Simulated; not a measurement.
**Ge24H10 slab: relaxing the atoms and nudged elastic band**

Aim: for Ge24H10 slab, 3 runs in a chain (relaxing the atoms and nudged elastic band).

Method: DFT PBE, scalar-relativistic, plane waves, PAW.

## (1) The starting structure

Symmetry: Pm, No. 6, monoclinic system. The conventional cell has a = 8.148 Å, b = 8.148 Å, c = 26.532 Å, α = 90.00°, β = 90.00°, γ = 90.00°. Ge (site symmetry m) has 1 H at 1.55 Å as nearest neighbours. Ge (site symmetry m) is surrounded by 3 Ge at 2.35 to 2.41 Å. Around Ge (site symmetry m) lie 3 Ge at 2.35 to 2.59 Å. Ge (site symmetry 1) has 4 Ge at 2.41 to 2.59 Å as nearest neighbours. Around Ge (site symmetry 1) lie 4 Ge at 2.49 Å. Only part of the 24 independent sites is listed.

Structure file:

```
Ge H
1.0
     8.14757    0.00000    0.00000
     0.00000    8.14757    0.00000
     0.00000    0.00000   26.53193
Ge H
24 10
Cartesian
  0.0000 0.8807 15.0619
  0.0000 3.1931 14.6619
  4.0738 0.8807 14.6619
  4.0738 3.1931 15.0619
  2.0369 0.0000 13.7216
  2.0369 4.0738 13.7216
  6.1107 0.0000 13.7216
  6.1107 4.0738 13.7216
  2.0369 2.0369 12.2813
  2.0369 6.1107 12.2813
  6.1107 2.0369 12.2813
  6.1107 6.1107 12.2813
  0.0000 2.0369 10.8410
  0.0000 6.1107 10.8410
  4.0738 2.0369 10.8410
  4.0738 6.1107 10.8410
  0.0000 0.0000 9.4007
  0.0000 4.0738 9.4007
  4.0738 0.0000 9.4007
  4.0738 4.0738 9.4007
  2.0369 0.0000 7.9604
  2.0369 4.0738 7.9604
  6.1107 0.0000 7.9604
  6.1107 4.0738 7.9604
  2.0369 1.2293 7.0000
  2.0369 6.9183 7.0000
  2.0369 5.3031 7.0000
  2.0369 2.8445 7.0000
  6.1107 1.2293 7.0000
  6.1107 6.9183 7.0000
  6.1107 5.3031 7.0000
  6.1107 2.8445 7.0000
  0.0000 0.3807 16.5319
  4.0738 0.3807 16.1319
```

## (2) Relaxing the atoms: Ge24H10 slab, no spin

Contents of input.yaml:

```yaml
crystal:
  lattice:
    - [8.14756718, 0.0, 0.0]
    - [0.0, 8.14756718, 0.0]
    - [0.0, 0.0, 26.5319319]
  atoms:
    - { symbol: Ge, position: [0.0, 0.10809261, 0.56769073] }
    - { symbol: Ge, position: [0.0, 0.39190739, 0.55261456] }
    - { symbol: Ge, position: [0.5, 0.10809261, 0.55261456] }
    - { symbol: Ge, position: [0.5, 0.39190739, 0.56769073] }
    - { symbol: Ge, position: [0.25, 0.0, 0.51717425] }
    - { symbol: Ge, position: [0.25, 0.5, 0.51717425] }
    - { symbol: Ge, position: [0.75, 0.0, 0.51717425] }
    - { symbol: Ge, position: [0.75, 0.5, 0.51717425] }
    - { symbol: Ge, position: [0.25, 0.25, 0.46288872] }
    - { symbol: Ge, position: [0.25, 0.75, 0.46288872] }
    - { symbol: Ge, position: [0.75, 0.25, 0.46288872] }
    - { symbol: Ge, position: [0.75, 0.75, 0.46288872] }
    - { symbol: Ge, position: [0.0, 0.25, 0.40860319] }
    - { symbol: Ge, position: [0.0, 0.75, 0.40860319] }
    - { symbol: Ge, position: [0.5, 0.25, 0.40860319] }
    - { symbol: Ge, position: [0.5, 0.75, 0.40860319] }
    - { symbol: Ge, position: [0.0, 0.0, 0.35431765] }
    - { symbol: Ge, position: [0.0, 0.5, 0.35431765] }
    - { symbol: Ge, position: [0.5, 0.0, 0.35431765] }
    - { symbol: Ge, position: [0.5, 0.5, 0.35431765] }
    - { symbol: Ge, position: [0.25, 0.0, 0.30003212] }
    - { symbol: Ge, position: [0.25, 0.5, 0.30003212] }
    - { symbol: Ge, position: [0.75, 0.0, 0.30003212] }
    - { symbol: Ge, position: [0.75, 0.5, 0.30003212] }
    - { symbol: H, position: [0.25, 0.150879, 0.26383303] }
    - { symbol: H, position: [0.25, 0.849121, 0.26383303] }
    - { symbol: H, position: [0.25, 0.650879, 0.26383303] }
    - { symbol: H, position: [0.25, 0.349121, 0.26383303] }
    - { symbol: H, position: [0.75, 0.150879, 0.26383303] }
    - { symbol: H, position: [0.75, 0.849121, 0.26383303] }
    - { symbol: H, position: [0.75, 0.650879, 0.26383303] }
    - { symbol: H, position: [0.75, 0.349121, 0.26383303] }
    - { symbol: H, position: [0.0, 0.0467246, 0.62309567] }
    - { symbol: H, position: [0.5, 0.0467246, 0.6080195] }
scf:
  occupations: { method: gaussian, width: 0.03 }
output:
  forces: true
  write_density: true
  write_potential: true
  elf: true
  volumetric_format: npy
hamiltonian:
  xc: pbe
efield:
  axis: 3
  dipole_correction: true
kpoints:
  mp_grid: { grid: [4, 4, 1] }
relax:
  f_tol: 0.02
  constraints: [{ sites: [20, 21, 22, 23, 24, 25, 26, 27, 28, 29, 30, 31] }]
```

Launch:

```sh
dft run input.yaml --threads 12 --pin off --max-ram 24576MiB --backend cpu --events-out ev --progress --plain --runs-dir out
```

The program printed:

```text
Warning: RAYON_NUM_THREADS=12 ignored (pool sized by the plan → 12); use --threads N
Engine: dft, x86_64-unknown-linux-gnu
Pseudopotentials: kind: paw
Pseudopotential: Ge, paw, valence charge 14, recommended cutoff 420 eV (normal), Ge.paw
Pseudopotential: H, paw, valence charge 1, recommended cutoff 420 eV (normal), H.paw
Functional definition: PBE
  parameter kappa = 0.804
  parameter beta = 0.06672455060314922
  exchange = pbe_x(kappa = kappa, mu = beta*pi^2/3)
  correlation = pbe_c(beta = beta)
Crystal: 34 atoms, lattice volume = 1761.265 Å³
Basis set: ecut = 420 eV, 34457 PW (Γ), exchange–correlation on 120×120×360 points (8 copies of the dense FFT grid, shifted against one another)
Bands: 208, of which v1, the nominal top of the filled ones, is band 173 counted from 1 (172 counted from 0)
Symmetry: 2 space group operations
Space group: Pm (ITA 6), of the structure as read, at distance tolerance 1.2e-4 Å
k-points: 9 of 16 (time reversal used)
Non-local potential: Ge, projectors of the file, l = 0: 2, l = 1: 2, l = 2: 3, l = 3: 1
Non-local potential: H, projectors of the file, l = 0: 2, l = 1: 1
PAW form: soft (Blöchl's): semilocal exchange-correlation on the pseudo side does not see the compensation charge
PAW one-centre angular grid: Ge, 590 points (default); XC on 64 Gauss nodes
PAW one-centre angular grid: H, 110 points (default); XC on 64 Gauss nodes
Initial density: superposition of atomic densities (neutral atoms: chi_scale 0, normalization atom), corrected by the library's trained network
Initial wavefunctions: pseudopotential atomic-orbital guess
Functional: x = pbe(κ = 0.804, μ = 0.2195149727645171), c = pbe(β = 0.06672455060314922)
SCF iter   1: F=—  HF=-103232.173141 eV  |F-HF|=—  |Δ(HF+E_count)|=         —  Δρ=1.87e-3  dr2=4.11e-1  ethr=1.77e-3  p=-0.076 e·Å  D=-7.83e-3 V/Å  ΔV_dip=0.21 eV  dr2_dipole=8.34e-2  V_vac-E_F(+/−)=4.70/4.49 eV  ⟨swp⟩=6.0  Hψ=6792  notcnv=0  defer=131
efield: sawtooth ramp at fractional position 0.8935 (placed from the atoms, in the widest stretch of the axis that holds none; the zero of the levels goes with the place), width 0.1000; the density the first Hamiltonian is built on has a dipole p = -0.076 e·Å; the dipole correction subtracts the counter field D = -7.83e-3 V/Å, which shifts the + side's vacuum level by +0.21 eV against the − side's; the planar-averaged density in the ramp window peaks in size at 1.6e-5 e/Å³
preconditioner: auto → LDOS  [metal: Δε(μ)=0.015 eV  Ē_g=21.707 eV  σ=0.030 eV  W_gap=0.27  n_scr=260 (ndim 8)  ℏωp=16.5 eV  f_vac=0.621  D(μ)=10.76/eV (n_scr^D=36)  β→1.0]
SCF iter   2: F=—  HF=-103232.135980 eV  |F-HF|=—  |Δ(HF+E_count)|=   3.72e-2  Δρ=1.06e-3  dr2=6.05e-2  ethr=1.19e-4  p=-0.027 e·Å  D=-2.82e-3 V/Å  ΔV_dip=0.07 eV  dr2_dipole=2.51e-3  V_vac-E_F(+/−)=4.56/4.48 eV  ⟨swp⟩=3.0  Hψ=2445  notcnv=0  defer=260
SCF iter   3: F=—  HF=-103232.133598 eV  |F-HF|=—  |Δ(HF+E_count)|=   2.38e-3  Δρ=7.64e-4  dr2=6.00e-2  ethr=1.75e-5  p=-0.021 e·Å  D=-2.13e-3 V/Å  ΔV_dip=0.06 eV  dr2_dipole=1.01e-2  V_vac-E_F(+/−)=4.57/4.51 eV  ⟨swp⟩=3.1  Hψ=3601  notcnv=0  defer=260
SCF iter   4: F=—  HF=-103232.124836 eV  |F-HF|=—  |Δ(HF+E_count)|=   8.76e-3  Δρ=3.61e-4  dr2=1.16e-2  ethr=1.74e-5  p=-0.006 e·Å  D=-5.97e-4 V/Å  ΔV_dip=0.02 eV  dr2_dipole=1.33e-3  V_vac-E_F(+/−)=4.54/4.52 eV  ⟨swp⟩=2.4  Hψ=2618  notcnv=0  defer=260
SCF iter   5: F=—  HF=-103232.123327 eV  |F-HF|=—  |Δ(HF+E_count)|=   1.51e-3  Δρ=2.02e-4  dr2=2.72e-3  ethr=3.35e-6  p=0.005 e·Å  D=5.46e-4 V/Å  ΔV_dip=-0.01 eV  dr2_dipole=2.06e-4  V_vac-E_F(+/−)=4.52/4.54 eV  ⟨swp⟩=2.0  Hψ=2315  notcnv=0  defer=260
SCF iter   6: F=—  HF=-103232.122918 eV  |F-HF|=—  |Δ(HF+E_count)|=   4.09e-4  Δρ=1.04e-4  dr2=6.09e-4  ethr=7.87e-7  p=0.010 e·Å  D=1.07e-3 V/Å  ΔV_dip=-0.03 eV  dr2_dipole=2.76e-5  V_vac-E_F(+/−)=4.52/4.55 eV  ⟨swp⟩=2.0  Hψ=2714  notcnv=0  defer=260
SCF iter   7: F=—  HF=-103232.122861 eV  |F-HF|=—  |Δ(HF+E_count)|=   5.66e-5  Δρ=5.60e-5  dr2=1.77e-4  ethr=1.76e-7  p=0.011 e·Å  D=1.09e-3 V/Å  ΔV_dip=-0.03 eV  dr2_dipole=5.99e-6  V_vac-E_F(+/−)=4.52/4.55 eV  ⟨swp⟩=2.0  Hψ=2873  notcnv=0  defer=260
SCF iter   8: F=—  HF=-103232.122856 eV  |F-HF|=—  |Δ(HF+E_count)|=   5.15e-6  Δρ=3.16e-5  dr2=6.18e-5  ethr=5.10e-8  p=0.011 e·Å  D=1.10e-3 V/Å  ΔV_dip=-0.03 eV  dr2_dipole=2.03e-6  V_vac-E_F(+/−)=4.52/4.55 eV  ⟨swp⟩=2.0  Hψ=2873  notcnv=0  defer=260
SCF iter   9: F=—  HF=-103232.122853 eV  |F-HF|=—  |Δ(HF+E_count)|=   3.01e-6  Δρ=1.69e-5  dr2=1.59e-5  ethr=1.79e-8  p=0.010 e·Å  D=1.06e-3 V/Å  ΔV_dip=-0.03 eV  dr2_dipole=1.50e-6  V_vac-E_F(+/−)=4.52/4.55 eV  ⟨swp⟩=2.0  Hψ=2819  notcnv=0  defer=260
SCF iter  10: F=-103232.122850 eV  HF=-103232.122852 eV  |F-HF|=1.98e-6  |Δ(HF+E_count)|=   1.29e-6  Δρ=8.17e-6  dr2=3.68e-6  ethr=2.89e-9  p=0.011 e·Å  D=1.08e-3 V/Å  ΔV_dip=-0.03 eV  dr2_dipole=1.86e-7  V_vac-E_F(+/−)=4.52/4.55 eV  ⟨swp⟩=10.0  Hψ=15227  notcnv=0
SCF 1 converged in 10 iterations: F = -103232.122850 eV  dr2 = 3.68e-6
relax step   1: F+E_penalty+E_count = -103232.12284991 eV  Δ(F+E_penalty+E_count) = +0.000e0 eV  max|allowed force component| = 2.097e0 eV/Å  Δτ_max = 0.0000 Å  (10 SCF iters, dr2 threshold 1.00e-5 eV, accepted)
[... 14 lines left out ...]
relax step   2: F+E_penalty+E_count = -103233.00648362 eV  Δ(F+E_penalty+E_count) = -8.836e-1 eV  max|allowed force component| = 6.923e-1 eV/Å  Δτ_max = 0.1999 Å  (7 SCF iters, dr2 threshold 1.00e-4 eV, accepted)
[... 22 lines left out ...]
relax step   4: F+E_penalty+E_count = -103233.24235711 eV  Δ(F+E_penalty+E_count) = -3.244e-2 eV  max|allowed force component| = 1.242e-1 eV/Å  Δτ_max = 0.1649 Å  (8 SCF iters, dr2 threshold 1.66e-6 eV, accepted)
[... 24 lines left out ...]
relax step   6: F+E_penalty+E_count = -103233.24820674 eV  Δ(F+E_penalty+E_count) = -5.850e-3 eV  max|allowed force component| = 3.535e-2 eV/Å  Δτ_max = 0.0396 Å  (9 SCF iters, accepted)
[... 10 lines left out ...]
relax step   7: F+E_penalty+E_count = -103233.24857899 eV  Δ(F+E_penalty+E_count) = -3.722e-4 eV  max|allowed force component| = 1.445e-2 eV/Å  Δτ_max = 0.0152 Å  (7 SCF iters, accepted)
NSCF: frozen V_eff on 9 k-points
[... 1 line left out ...]
WARN: The output density's exchange-correlation potential varies sharply where the density is thin. Do not read a vacuum level from v_tot or v_xc, or from such a field of the output density. On a cell that repeats whose density bears no net charge and no dipole along the vacuum's axis use v_es (v_loc + v_h of the components); under efield.dipole_correction with no amplitude use v_es + v_field, which holds any external_charges[].barrier, or the levels of the report's work_function block, which leave it out; under a non-zero efield.amplitude the vacuum is tilted and has no level; on a cell that repeats and bears such a dipole with no correction it is tilted too, and efield.dipole_correction with no amplitude gives each side of its ramp a level where efield: is served; in a cell that repeats whose density bears a net charge (total_charge, or a fill off its count) it is curved and has none; of a slab under crystal.periodic whose density bears no net charge use v_es, which has a level on each side, short of where the two are joined; of another it falls or rises all the way out and has none; of a slab beside external_charges read slab_vacuum_level instead, which it has where they leave it neutral. The grid or the basis barely resolves most such structure, and the values can differ between equally converged runs; as a rule a tighter scf.convergence.dr2_threshold does not remove it. Where the density itself ripples (under the LDA too) a higher basis.ecutwfc lessens it. The files hold the spikes' plane waves up to the density's cutoff. Files: v_tot_of_output_density and the like, and their columns of v_z.tsv (output.write_potential); v_xc_of_output_density and the like, and their columns of v_comp_z.tsv (output.write_potential_components). Measured: with its Gaussian average of σ = 0.25 Å subtracted twice, the exchange-correlation potential is over 0.1 eV at 1236 of the grid points where the equally averaged density (valence and model cores) is under 1e-3 e/Å³, and 0.532 eV at the most among them, at an averaged density of 9.9e-4 e/Å³. The input density's (outcome.potential() and, of a run that writes arrays, v_tot and v_xc) is over 0.1 eV, so measured, at 1238 points of its own thin density, 0.530 eV at the most. See output.write_potential in the manual, Limitations
SCF converged after 7 iterations
Free energy (F): -103233.248579 eV
Harris-Foulkes:  -103233.248579 eV  (|F-HF|=1.24e-8)
Internal energy: -103233.248579 eV  (E = F + TS)
E sigma→0 (E₀):  -103233.248579 eV
Fermi energy:    -0.526373 eV
Dipole field:    D = 0.000095 V/Å  (p = 0.000923 e·Å, saw-weighted, corrected)
Work function:   Φ+ = 4.5799 eV   Φ− = 4.5824 eV
Levels:          The Fermi level and band energies are counted from a zero that moves with the ramp; work functions are not
--- Per-component energies (eV) ---
  E_band       = -6537.006245
  E_kinetic    = 2789.779409
  E_local      = -387556.124756  (includes V_loc(G=0)·N_el)
  E_nonlocal   = 10054.325377
  E_hartree    = 188667.519055
  E_xc         = -1891.685750
  E_vxc        = -1650.131484  (∫ρ·V_xc dr)
  E_paw        = -48478.270276  (= ΣΔE_a)
  E_vpaw       = -7509.956592  (= ΣTr[D̂ρ^β])
  E_aug_tail   = -0.005061  (compensation charges beyond the density's cutoff)
  E_efield     = 0.000000  (sawtooth field / dipole correction)
  E_vefield    = 0.011568  (∫n·V_field dr)
  E_ewald      = 133181.213423
  E_smearing   = -0.000000  (= −TS)
  E_closure    = 0.000000  (closes the sum)
  Σ components = -103233.248579   (vs F -103233.248579, Δ=0.00e0)
--- Forces (eV/Å), atoms counted from 1 ---
  atom   1  Ge     0.00000000     0.00545289    -0.00140643
  atom   2  Ge     0.00000000    -0.00186662    -0.00826130
  atom   3  Ge     0.00000000    -0.00346029     0.01444881
  atom   4  Ge     0.00000000    -0.00838572    -0.01083026
  atom   5  Ge     0.00106045    -0.00035217     0.00140933
  atom   6  Ge    -0.00209548     0.00651651    -0.00258563
  atom   7  Ge    -0.00106045    -0.00035217     0.00140933
  atom   8  Ge     0.00209548     0.00651651    -0.00258563
  atom   9  Ge    -0.00472673    -0.00251719    -0.00196507
  atom  10  Ge     0.00018959    -0.00104612     0.00031110
  atom  11  Ge     0.00472673    -0.00251719    -0.00196507
  atom  12  Ge    -0.00018959    -0.00104612     0.00031110
  atom  13  Ge     0.00000000     0.00544217     0.00106166
  atom  14  Ge     0.00000000    -0.00075123    -0.00098030
  atom  15  Ge     0.00000000     0.00084624     0.00023316
  atom  16  Ge     0.00000000     0.00303546     0.00397465
  atom  17  Ge     0.00000000     0.00046604    -0.00041274
  atom  18  Ge     0.00000000    -0.00086758    -0.00027411
  atom  19  Ge     0.00000000    -0.00177405     0.00150629
  atom  20  Ge     0.00000000     0.00141344    -0.00066920
  atom  21  Ge    -0.00134375    -0.17970702    -0.34207374
  atom  22  Ge    -0.01736203     0.18157060    -0.36478801
  atom  23  Ge     0.00134375    -0.17970702    -0.34207374
  atom  24  Ge     0.01736203     0.18157060    -0.36478801
  atom  25  H     -0.02175848    -0.19282775     0.20417340
  atom  26  H      0.02690652     0.20642902     0.15235762
  atom  27  H     -0.01128543    -0.21212090     0.14707294
  atom  28  H      0.00451873     0.19518091     0.20334818
  atom  29  H      0.02175848    -0.19282775     0.20417340
  atom  30  H     -0.02690652     0.20642902     0.15235762
  atom  31  H      0.01128543    -0.21212090     0.14707294
  atom  32  H     -0.00451873     0.19518091     0.20334818
  atom  33  H      0.00000000    -0.00136054     0.00321157
  atom  34  H      0.00000000    -0.00054875     0.00395133
  max |Σ_I F_I| component: 1.07e-4 eV/Å
--- Band table (eV; the first three rows and the last of 9) ---
[... 4 lines left out ...]
--- Relaxed structure (7 steps of the walk, 6 accepted, 0 SCFs on fresh bases) ---
  F+E_penalty+E_count = -103233.24857899 eV   max|allowed force component| = 1.445e-2 eV/Å
  atoms:
    - { symbol: Ge, position: [0.0, 0.08608234834838938, 0.5590703836007382] }
    - { symbol: Ge, position: [0.0, 0.39422436766959124, 0.5441340246615566] }
    - { symbol: Ge, position: [0.5, 0.10230303907411269, 0.5647211489485242] }
    - { symbol: Ge, position: [0.5, 0.41863572948233974, 0.5812752026234561] }
    - { symbol: Ge, position: [0.2576604846540719, 0.008938274653885083, 0.5152102463453064] }
    - { symbol: Ge, position: [0.2736832083875621, 0.4857914500138573, 0.5165862375438548] }
    - { symbol: Ge, position: [0.7423395153459281, 0.008938274653885083, 0.5152102463453064] }
    - { symbol: Ge, position: [0.7263167916124379, 0.4857914500138573, 0.5165862375438548] }
    - { symbol: Ge, position: [0.24830838541697717, 0.2452955721835288, 0.45628150095780806] }
    - { symbol: Ge, position: [0.25167766372253575, 0.7465068802816344, 0.46521233598280737] }
    - { symbol: Ge, position: [0.7516916145830229, 0.2452955721835288, 0.45628150095780806] }
    - { symbol: Ge, position: [0.7483223362774643, 0.7465068802816344, 0.46521233598280737] }
    - { symbol: Ge, position: [0.0, 0.24804812542627971, 0.40331698361187956] }
    - { symbol: Ge, position: [0.0, 0.7475126847467752, 0.4100666207845034] }
    - { symbol: Ge, position: [0.5, 0.25378200708184057, 0.4037851292896837] }
    - { symbol: Ge, position: [0.5, 0.7514467922726541, 0.4091299042149092] }
    - { symbol: Ge, position: [0.0, -0.005914095204184997, 0.35273727137941274] }
    - { symbol: Ge, position: [0.0, 0.5023252837116169, 0.35269017537867137] }
    - { symbol: Ge, position: [0.5, -0.0014386685654306035, 0.3527329940055111] }
    - { symbol: Ge, position: [0.5, 0.5055602301482981, 0.3524162865866013] }
    - { symbol: Ge, position: [0.25, 0.0, 0.30003211999999996] }
    - { symbol: Ge, position: [0.25, 0.5, 0.30003211999999996] }
    - { symbol: Ge, position: [0.75, 0.0, 0.30003211999999996] }
    - { symbol: Ge, position: [0.75, 0.5, 0.30003211999999996] }
    - { symbol: H, position: [0.25, 0.150879, 0.26383303] }
    - { symbol: H, position: [0.25, 0.849121, 0.26383303] }
    - { symbol: H, position: [0.25, 0.650879, 0.26383303] }
    - { symbol: H, position: [0.25, 0.349121, 0.26383303] }
    - { symbol: H, position: [0.75, 0.150879, 0.26383303] }
    - { symbol: H, position: [0.75, 0.849121, 0.26383303] }
    - { symbol: H, position: [0.75, 0.650879, 0.26383303] }
    - { symbol: H, position: [0.75, 0.349121, 0.26383303] }
    - { symbol: H, position: [0.0, 0.05258023985982545, 0.6168599791673953] }
    - { symbol: H, position: [0.5, 0.008617616869698592, 0.6161145522193948] }
```

It took 4.5 min on 12 threads of Intel Xeon Platinum 8259CL at 2.50GHz (Skylake/Cascade Lake), shared host; peak memory 14 GiB.

Relaxation path:

```csv
step,energy from step 1 (eV/cell),largest force component (eV/Å)
1,0.0000,2.0971
2,-0.8836,0.6923
3,-1.0871,0.1629
4,-1.1195,0.1242
5,-1.0992,0.2213
6,-1.1254,0.0353
7,-1.1257,0.0144
```

Step 1 is the start. Step 5 was tried and not accepted.

A dipole layer in the vacuum cancels the field that periodic copies would set up if the slab's two faces differ.

Atoms 21, 22, 23, 24, 25, 26, 27, 28, 29, 30, 31, 32, counted from 1, stay fixed.

Density in a lattice plane of the grid's cell (edges 8.15 and 26.53 Å, at 0.258 of the third edge), which holds Ge and H.

Ten even steps from ' ' (0.00 e/Å³) to '@' (46.81 e/Å³):
```
                
                
                
                
                
                
                
                
                
::      ..      
    **      ..  
                
                
@@      %%      
                
                
                
                
                
                
```
Columns run along the first of these edges and rows up along the second, over one cell in 8 and 20 even steps from the bottom left corner. Atoms in the plane (fractional): Ge at (0.01, 0.52), Ge at (0.49, 0.52), Ge at (0.25, 0.46), Ge at (0.75, 0.47), Ge at (0.00, 0.30), Ge at (0.50, 0.30), H at (0.15, 0.26), H at (0.85, 0.26), H at (0.65, 0.26), H at (0.35, 0.26).

ELF in the same plane.

Ten even steps from ' ' (0.00) to '@' (1.00):
```
                
                
                
                
                
                
                
                
==--  --====  ==
  ++==++..##==##
::==  ==..--  --
    --      ::  
==..  ..==..  ..
..++  ++  ++  ==
--@@::@@--@@::@@
  ..  ..  ..  ..
                
                
                
                
```
Columns run along the first of these edges and rows up along the second, over one cell in 8 and 20 even steps from the bottom left corner. Atoms in the plane (fractional): Ge at (0.01, 0.52), Ge at (0.49, 0.52), Ge at (0.25, 0.46), Ge at (0.75, 0.47), Ge at (0.00, 0.30), Ge at (0.50, 0.30), H at (0.15, 0.26), H at (0.85, 0.26), H at (0.65, 0.26), H at (0.35, 0.26).

Both are smooth fields of the valence electrons: close to the nuclei they are not physical.

Maxima of ELF outside the ion cores: 1.00 at H; 0.90 beside Ge, off the lines to its neighbours, 1.5 Å from Ge; 0.80 on the Ge–Ge line, 1.3 Å from Ge.

(Continued in part 2 of 3.)
